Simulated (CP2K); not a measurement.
# CH7NSn (SMILES C[NH][SnH3]) at GFN1-xTB

Aim: the vertical singlet–triplet gap of CH7NSn at GFN1-xTB, from 2 runs. 

The calculation is run with CP2K 2026.2.

2 further runs of the same task are left out: 2 set aside as unsound or not needed.

## Step 1: The structure to begin with

The species is CH7NSn (10 atoms), meant as a singlet with charge 0. As SMILES, `C[NH][SnH3]`. The shape is that of a PBE0-D4/def2-TZVP optimisation.

Bond lengths: C1–N2 1.451 Å, N2–Sn3 2.028 Å, C1–H4 1.095 Å, C1–H5 1.094 Å, C1–H6 1.101 Å, N2–H7 1.011 Å, Sn3–H8 1.705 Å, Sn3–H9 1.706 Å, Sn3–H10 1.718 Å. Some angles: C1–N2–Sn3 118.3°, C1–N2–H7 111.0°, Sn3–N2–H7 112.3°, N2–C1–H4 110.3°, N2–C1–H5 109.7°, N2–C1–H6 115.2°, N2–Sn3–H8 106.4°, N2–Sn3–H9 105.8°, N2–Sn3–H10 112.2°, H4–C1–H5 106.6°.

## Step 2: A single-point energy at GFN1-xTB

File molecule.inp:

```
&GLOBAL
  PROJECT molecule
  RUN_TYPE ENERGY
  PRINT_LEVEL MEDIUM
&END GLOBAL
&FORCE_EVAL
  METHOD QUICKSTEP
  &DFT
    &QS
      METHOD XTB
      EPS_DEFAULT 1.0E-10
      &XTB
        GFN_TYPE 1
        CHECK_ATOMIC_CHARGES F
      &END XTB
    &END QS
    &POISSON
      PERIODIC NONE
      POISSON_SOLVER ANALYTIC
    &END POISSON
    &SCF
      SCF_GUESS ATOMIC
      EPS_SCF 1.0E-06
      MAX_SCF 50
      &OT
        MINIMIZER DIIS
        PRECONDITIONER FULL_SINGLE_INVERSE
      &END OT
      &OUTER_SCF
        EPS_SCF 1.0E-06
        MAX_SCF 10
      &END OUTER_SCF
    &END SCF
    &PRINT
      &MOMENTS
        PERIODIC F
        REFERENCE COM
        MAX_MOMENT 1
      &END MOMENTS
      &MO_CUBES
        NLUMO 1
        NHOMO -1
        WRITE_CUBE F
      &END MO_CUBES
      &HIRSHFELD OFF
      &END HIRSHFELD
    &END PRINT
  &END DFT
  &SUBSYS
    &CELL
      ABC 11.9 11.7 12.1
      PERIODIC NONE
    &END CELL
    &COORD
      C     -0.898400     0.758000    -0.879200
      N     -0.343000    -0.532900    -0.516500
      Sn     0.897300    -0.629400     1.085100
      H     -1.664200     0.637600    -1.652700
      H     -1.396800     1.201100    -0.011700
      H     -0.168200     1.494600    -1.247500
      H      0.037300    -1.004000    -1.326200
      H      1.451700    -2.239000     1.169900
      H     -0.052600    -0.195500     2.433700
      H      2.220200     0.458400     0.948000
    &END COORD
    &TOPOLOGY
      &CENTER_COORDINATES
      &END CENTER_COORDINATES
    &END TOPOLOGY
  &END SUBSYS
&END FORCE_EVAL
```

On the command line:

```console
$ OMP_NUM_THREADS=1 cp2k.psmp -i molecule.inp > molecule.out 2>&1
```

Output, shortened:

```text
CP2K| version string:                                       CP2K version 2026.2
[...]
 GLOBAL| Method name                                                        CP2K
[...]
 GLOBAL| Run type                                                         ENERGY
[...]
                             - Atoms:                                         10
[...]
                             - Spherical basis functions:                     31
[...]
 Number of electrons:                                                         20
[...]
     1 OT DIIS     0.80E-01    0.0     0.08556613       -11.4765926732 -1.15E+01
[...]
    15 OT DIIS     0.80E-01    0.0     0.00000073       -11.5416541169 -2.43E-11
  *** SCF run converged in    15 steps ***
[...]
 TB_DIPOLE| Moment [Debye]          0.93048098       0.06590622       0.42201498
 TB_DIPOLE| Derivative [a.u.]       0.00000000       0.00000000       0.00000000
[...]
 ENERGY| Total FORCE_EVAL ( QS ) energy [hartree]            -11.541654116923810
[...]
```

Run time: 1.6 s. Hardware: 1 thread of Intel Xeon at 2.70GHz, shared host; peak memory 0.2 GiB.

## Step 3: The triplet, same level

File calc.inp:

```
&GLOBAL
  PROJECT calc
  RUN_TYPE ENERGY
  PRINT_LEVEL MEDIUM
&END GLOBAL
&FORCE_EVAL
  METHOD Quickstep
  &DFT
    CHARGE 0
    MULTIPLICITY 3
    LSD T
    # Quickstep
    &QS
      METHOD XTB
      EPS_DEFAULT 1.0E-10
      &XTB
        GFN_TYPE 1
        CHECK_ATOMIC_CHARGES F
      &END XTB
    &END QS
    &POISSON
      PERIODIC NONE
      POISSON_SOLVER ANALYTIC
    &END POISSON
    &SCF
      SCF_GUESS ATOMIC
      EPS_SCF 1.0E-06
      MAX_SCF 50
      &OT ON
        MINIMIZER DIIS
        PRECONDITIONER FULL_SINGLE_INVERSE
      &END OT
      &OUTER_SCF
        EPS_SCF 1.0E-06
        MAX_SCF 10
      &END OUTER_SCF
    &END SCF
    &PRINT
      &MOMENTS
        PERIODIC F
        REFERENCE COM
        MAX_MOMENT 1
      &END MOMENTS
      &MO_CUBES
        NLUMO 1
        NHOMO -1
        WRITE_CUBE F
      &END MO_CUBES
      &HIRSHFELD OFF
      &END HIRSHFELD
    &END PRINT
  &END DFT
  &SUBSYS
    &CELL
      ABC [angstrom] 11.9 11.7 12.1
      PERIODIC NONE
    &END CELL
    &COORD
      C     -0.898400     0.758000    -0.879200
      N     -0.343000    -0.532900    -0.516500
      Sn     0.897300    -0.629400     1.085100
      H     -1.664200     0.637600    -1.652700
      H     -1.396800     1.201100    -0.011700
      H     -0.168200     1.494600    -1.247500
      H      0.037300    -1.004000    -1.326200
      H      1.451700    -2.239000     1.169900
      H     -0.052600    -0.195500     2.433700
      H      2.220200     0.458400     0.948000
    &END COORD
    &TOPOLOGY
      &CENTER_COORDINATES
      &END CENTER_COORDINATES
    &END TOPOLOGY
  &END SUBSYS
&END FORCE_EVAL
```

On the command line:

```console
$ OMP_NUM_THREADS=1 cp2k.psmp -i calc.inp > calc.out 2>&1
```

Output, shortened:

```text
CP2K| version string:                                       CP2K version 2026.2
[...]
 GLOBAL| Method name                                                        CP2K
[...]
 GLOBAL| Run type                                                         ENERGY
[...]
                             - Atoms:                                         10
[...]
                             - Spherical basis functions:                     31
[...]
 Number of electrons:                                                         11
[...]
     1 OT DIIS     0.80E-01    0.0     0.03253507       -11.2854187893 -1.13E+01
[...]
    29 OT DIIS     0.80E-01    0.0     0.00000085       -11.3223000789 -1.61E-10
  *** SCF run converged in    29 steps ***
[...]
 TB_DIPOLE| Moment [Debye]         -0.55651182       0.96816781      -1.43237309
 TB_DIPOLE| Derivative [a.u.]       0.00000000       0.00000000       0.00000000
[...]
 ENERGY| Total FORCE_EVAL ( QS ) energy [hartree]            -11.322300078858252
[...]
```

Run time: 1.9 s. Hardware: 1 thread of Intel Xeon at 2.70GHz, shared host; peak memory 0.2 GiB.

## Step 4: Results

At GFN1-xTB:

| quantity | value |
| --- | --- |
| singlet: total energy | -11.54165 Eh |
| singlet: dipole moment (from atomic charges alone) | 1.02 D |
| singlet: HOMO energy | -10.33 eV |
| singlet: dispersion energy | -7.02 kJ/mol |
| triplet: total energy | -11.32230 Eh |
| triplet: dipole moment (from atomic charges alone) | 1.82 D |
| triplet: HOMO energy (highest over α and β) | -4.90 eV |
| triplet: dispersion energy | -7.02 kJ/mol |
| vertical energy of the triplet above the singlet | 5.969 eV |

**Reading.** The method runs without spin polarisation, so open shells lack the exchange term that lowers high spin: such gaps come out too high and can have the wrong sign. At this shape the triplet lies 5.97 eV (576 kJ/mol) above the singlet. The dipole (singlet) comes from point charges on the atoms alone, without atomic dipoles, so it is partial. The dipole (triplet) comes from point charges on the atoms alone, without atomic dipoles, so it is partial.
